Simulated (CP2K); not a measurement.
**SiHCl2O (SMILES [O][SiH](Cl)Cl): UPBE/TZV2P-MOLOPT-PBE-GTH (core potential)**

Aim: the energy change on altering one bond length of SiHCl2O at UPBE/TZV2P-MOLOPT-PBE-GTH (core potential), from 2 runs. 

The calculation is run with CP2K 2026.2.

1 further run of the same task is left out (set aside as unsound or not needed).

### Step 1. The system as given

SiHCl2O has 5 atoms, charge 0, and is taken as a doublet. As SMILES, `[O][SiH](Cl)Cl`. The coordinates come from a PBE0-D4/def2-TZVP relaxation.

Bond lengths: O1–Si2 1.649 Å, Si2–Cl3 2.028 Å, Si2–Cl4 2.028 Å, Si2–H5 1.479 Å. Angles: O1–Si2–Cl3 111.9°, O1–Si2–Cl4 111.9°, Cl3–Si2–Cl4 108.4°, O1–Si2–H5 101.4°, Cl3–Si2–H5 111.6°, Cl4–Si2–H5 111.6°.

### Step 2. The energy at UPBE/TZV2P-MOLOPT-PBE-GTH (core potential)

gas.inp reads:

```
&GLOBAL
  PROJECT_NAME gas
  RUN_TYPE ENERGY
  PRINT_LEVEL MEDIUM
&END GLOBAL

&FORCE_EVAL
  METHOD Quickstep
  &DFT
    BASIS_SET_FILE_NAME BASIS_MOLOPT_UZH
    POTENTIAL_FILE_NAME POTENTIAL_UZH
    CHARGE 0
    MULTIPLICITY 2
    UNRESTRICTED_KOHN_SHAM T
    &QS
      METHOD GPW
      EPS_DEFAULT 1.0E-10
    &END QS
    &MGRID
      CUTOFF 400
      REL_CUTOFF 50
      NGRIDS 4
    &END MGRID
    &POISSON
      PERIODIC NONE
      POISSON_SOLVER MULTIPOLE
    &END POISSON
    &SCF
      SCF_GUESS ATOMIC
      EPS_SCF 1.0E-06
      MAX_SCF 40
      &OT ON
        MINIMIZER DIIS
        PRECONDITIONER FULL_ALL
      &END OT
      &OUTER_SCF
        EPS_SCF 1.0E-06
        MAX_SCF 8
      &END OUTER_SCF
    &END SCF
    &XC
      &XC_FUNCTIONAL PBE
      &END XC_FUNCTIONAL
    &END XC
    &PRINT
      &MOMENTS
        PERIODIC F
        REFERENCE COM
        MAX_MOMENT 1
      &END MOMENTS
      &MO_CUBES
        NLUMO 1
        NHOMO -1
        WRITE_CUBE F
      &END MO_CUBES
      &HIRSHFELD OFF
      &END HIRSHFELD
    &END PRINT
  &END DFT
  &SUBSYS
    &CELL
      ABC [angstrom] 9.6 10 9.8
      PERIODIC NONE
    &END CELL
    &COORD
      O      4.693550     3.861750     6.293450
      Si     4.685750     4.540750     4.791250
      Cl     4.077750     6.475350     4.837150
      Cl     3.489350     3.524650     3.506550
      H      6.110650     4.427650     4.412050
    &END COORD
    &KIND O
      BASIS_SET TZV2P-MOLOPT-PBE-GTH-q6
      POTENTIAL GTH-PBE-q6
    &END KIND
    &KIND Si
      BASIS_SET TZV2P-MOLOPT-PBE-GTH-q4
      POTENTIAL GTH-PBE-q4
    &END KIND
    &KIND Cl
      BASIS_SET TZV2P-MOLOPT-PBE-GTH-q7
      POTENTIAL GTH-PBE-q7
    &END KIND
    &KIND H
      BASIS_SET TZV2P-MOLOPT-PBE-GTH-q1
      POTENTIAL GTH-PBE-q1
    &END KIND
  &END SUBSYS
&END FORCE_EVAL
```

On the command line:

```
$ OMP_NUM_THREADS=1 cp2k.psmp -i gas.inp > gas.out 2>&1
```

The log of the run:

```text
CP2K| version string:                                       CP2K version 2026.2
[...]
 GLOBAL| Method name                                                        CP2K
[...]
 GLOBAL| Run type                                                         ENERGY
[...]
 DFT| Spin unrestricted (spin-polarized) Kohn-Sham calculation               UKS
 DFT| Multiplicity                                                             2
[...]
 DFT| Charge                                                                   0
[...]
 FUNCTIONAL| PBE:
 QS| Method:                                                                 GPW
[...]
 QS| Density cutoff [a.u.]:                                                200.0
[...]
 QS| Relative density cutoff [a.u.]:                                        25.0
[...]
                             - Atoms:                                          5
[...]
                             - Spherical basis functions:                    130
[...]
 Number of electrons:                                                         13
[...]
     1 OT DIIS     0.15E+00    1.5     0.05541739       -49.1588454216 -4.92E+01
[...]
    38 OT DIIS     0.15E+00    1.6     0.00000061       -50.5488391880 -2.93E-09
  *** SCF run converged in    38 steps ***
[...]
  Overlap energy of the core charge distribution:               0.00000001811041
  Self energy of the core charge distribution:               -120.60972099583520
  Core Hamiltonian energy:                                     29.90937373804482
  Hartree energy:                                              51.01853204978369
  Exchange-correlation energy:                                -10.86702399807515
  Total energy:                                               -50.54883918797144
[...]
                     Mulliken Population Analysis
 #  Atom  Element  Kind  Atomic population (alpha,beta) Net charge  Spin moment
       1     O        1         3.597365     2.725547    -0.322912     0.871818
       2     Si       2         1.595313     1.577006     0.827681     0.018308
       3     Cl       3         3.623890     3.607867    -0.231757     0.016023
       4     Cl       3         3.624615     3.608515    -0.233130     0.016100
       5     H        4         0.558817     0.481066    -0.039883     0.077751
 # Total charge and spin       13.000000    12.000000     0.000000     1.000000
[...]
  Dipole moment [Debye]
    X=  0.6892743E+00 Y=  0.3510702E+00 Z= -0.1047029E+01  Total=      1.3017757
[...]
 WARNING : did not converge in ot_eigensolver
 number of iterations          299  exceeded maximum
 current gradient / target gradient   1.0123041489023170E-003  /    1.0000000000000001E-005
[...]
 HOMO - LUMO gap [eV] :    0.894470
 ENERGY| Total FORCE_EVAL ( QS ) energy [hartree]            -50.548839187971438
[...]
```

Run time: 63 s. Hardware: 1 thread of Arm Neoverse V2, shared host; peak memory 0.95 GiB.

### Step 3. The distorted shape at the same level

molecule.inp reads:

```
&GLOBAL
   PROJECT_NAME molecule
   RUN_TYPE ENERGY
   PRINT_LEVEL MEDIUM
&END GLOBAL
&FORCE_EVAL
   METHOD QS
   &DFT
      BASIS_SET_FILE_NAME BASIS_MOLOPT_UZH
      POTENTIAL_FILE_NAME POTENTIAL_UZH
      CHARGE 0
      MULTIPLICITY 2
      UKS T
      &QS
         METHOD GPW
         EPS_DEFAULT 1.0E-10
      &END QS
      # plane-wave cutoff in Ry
      &MGRID
         CUTOFF 400
         REL_CUTOFF 50
         NGRIDS 4
      &END MGRID
      # isolated system
      &POISSON
         PERIODIC NONE
         POISSON_SOLVER MULTIPOLE
      &END POISSON
      # self-consistent field
      &SCF
         SCF_GUESS ATOMIC
         EPS_SCF 1.0E-06
         MAX_SCF 30
         &OT ON
            MINIMIZER DIIS
            PRECONDITIONER FULL_ALL
         &END OT
         &OUTER_SCF
            EPS_SCF 1.0E-06
            MAX_SCF 8
         &END OUTER_SCF
      &END SCF
      # functional
      &XC
         &XC_FUNCTIONAL PBE
         &END XC_FUNCTIONAL
      &END XC
      # extra output
      &PRINT
         &MOMENTS
            PERIODIC F
            REFERENCE COM
            MAX_MOMENT 1
         &END MOMENTS
         &MO_CUBES
            NLUMO 5
            NHOMO -1
            WRITE_CUBE F
         &END MO_CUBES
         &HIRSHFELD OFF
         &END HIRSHFELD
      &END PRINT
   &END DFT
   &SUBSYS
      &CELL
         ABC [angstrom] 9.6 10.9 9.8
         PERIODIC NONE
      &END CELL
      &COORD
         UNIT bohr
         O      0.7485111    -3.1866168     2.8235343
         Si     0.7337712    -1.9034928    -0.0152123
         Cl    -0.9896496     3.5802751     0.1148953
         Cl    -1.5270971    -3.8236435    -2.4429434
         H      3.4264420    -2.1172208    -0.7317964
      &END COORD
      &TOPOLOGY
         &CENTER_COORDINATES
         &END CENTER_COORDINATES
      &END TOPOLOGY
      &KIND O
         BASIS_SET TZV2P-MOLOPT-PBE-GTH-q6
         POTENTIAL GTH-PBE-q6
      &END KIND
      &KIND Si
         BASIS_SET TZV2P-MOLOPT-PBE-GTH-q4
         POTENTIAL GTH-PBE-q4
      &END KIND
      &KIND Cl
         BASIS_SET TZV2P-MOLOPT-PBE-GTH-q7
         POTENTIAL GTH-PBE-q7
      &END KIND
      &KIND H
         BASIS_SET TZV2P-MOLOPT-PBE-GTH-q1
         POTENTIAL GTH-PBE-q1
      &END KIND
   &END SUBSYS
&END FORCE_EVAL
```

On the command line:

```
$ OMP_NUM_THREADS=1 cp2k.psmp -i molecule.inp -o molecule.out
```

The log of the run (excerpt; [...] marks lines left out):

```text
CP2K| version string:                                       CP2K version 2026.2
[...]
 GLOBAL| Method name                                                        CP2K
[...]
 GLOBAL| Run type                                                         ENERGY
[...]
 DFT| Spin unrestricted (spin-polarized) Kohn-Sham calculation               UKS
 DFT| Multiplicity                                                             2
[...]
 DFT| Charge                                                                   0
[...]
 FUNCTIONAL| PBE:
 QS| Method:                                                                 GPW
[...]
 QS| Density cutoff [a.u.]:                                                200.0
[...]
 QS| Relative density cutoff [a.u.]:                                        25.0
[...]
                             - Atoms:                                          5
[...]
                             - Spherical basis functions:                    130
[...]
 Number of electrons:                                                         13
[...]
     1 OT DIIS     0.15E+00    1.6     0.08496598       -48.6020628612 -4.86E+01
[...]
    26 OT DIIS     0.15E+00    1.8     0.00000095       -50.4636159920 -7.69E-08
  *** SCF run converged in    26 steps ***
[...]
  Overlap energy of the core charge distribution:               0.00000001675289
  Self energy of the core charge distribution:               -120.60972099583520
  Core Hamiltonian energy:                                     29.58575788612850
  Hartree energy:                                              51.26831418982974
  Exchange-correlation energy:                                -10.70796708891016
  Total energy:                                               -50.46361599203422
[...]
                     Mulliken Population Analysis
 #  Atom  Element  Kind  Atomic population (alpha,beta) Net charge  Spin moment
       1     O        1         3.491429     2.895556    -0.386985     0.595873
       2     Si       2         1.560038     1.612396     0.827566    -0.052358
       3     Cl       3         3.842635     3.421893    -0.264528     0.420742
       4     Cl       3         3.583490     3.581680    -0.165171     0.001810
[...]
  Dipole moment [Debye]
    X=  0.1127026E+01 Y= -0.1484791E+01 Z= -0.2078417E+01  Total=      2.7918821
[...]
 HOMO - LUMO gap [eV] :    0.072035
 ENERGY| Total FORCE_EVAL ( QS ) energy [hartree]            -50.463615992034221
[...]
```

Run time: 2.6 min. Hardware: 1 thread of Arm Neoverse V2, shared host; peak memory 1 GiB.

### Step 4. What came out

Level: UPBE/TZV2P-MOLOPT-PBE-GTH (core potential).

```
                                                           quantity         value
                                          first shape: total energy  -50.54884 Eh
                                         first shape: dipole moment        1.30 D
                    first shape: HOMO energy (highest over α and β)      -7.76 eV
                     first shape: LUMO energy (lowest over α and β)      -6.87 eV
                                                  first shape: ⟨S²⟩         0.753
                                      distorted shape: total energy  -50.46362 Eh
                                     distorted shape: dipole moment        2.79 D
                distorted shape: HOMO energy (highest over α and β)      -7.43 eV
                 distorted shape: LUMO energy (lowest over α and β)      -7.35 eV
                                              distorted shape: ⟨S²⟩         0.769
energy change with the Si2–Cl3 bond stretched from 2.028 to 3.043 Å      2.319 eV
```

**Reading.** With the Si2–Cl3 bond stretched from 2.028 to 3.043 Å the energy rises by 2.32 eV (224 kJ/mol). The first shape isn't relaxed at this level, so the change isn't measured from a minimum.
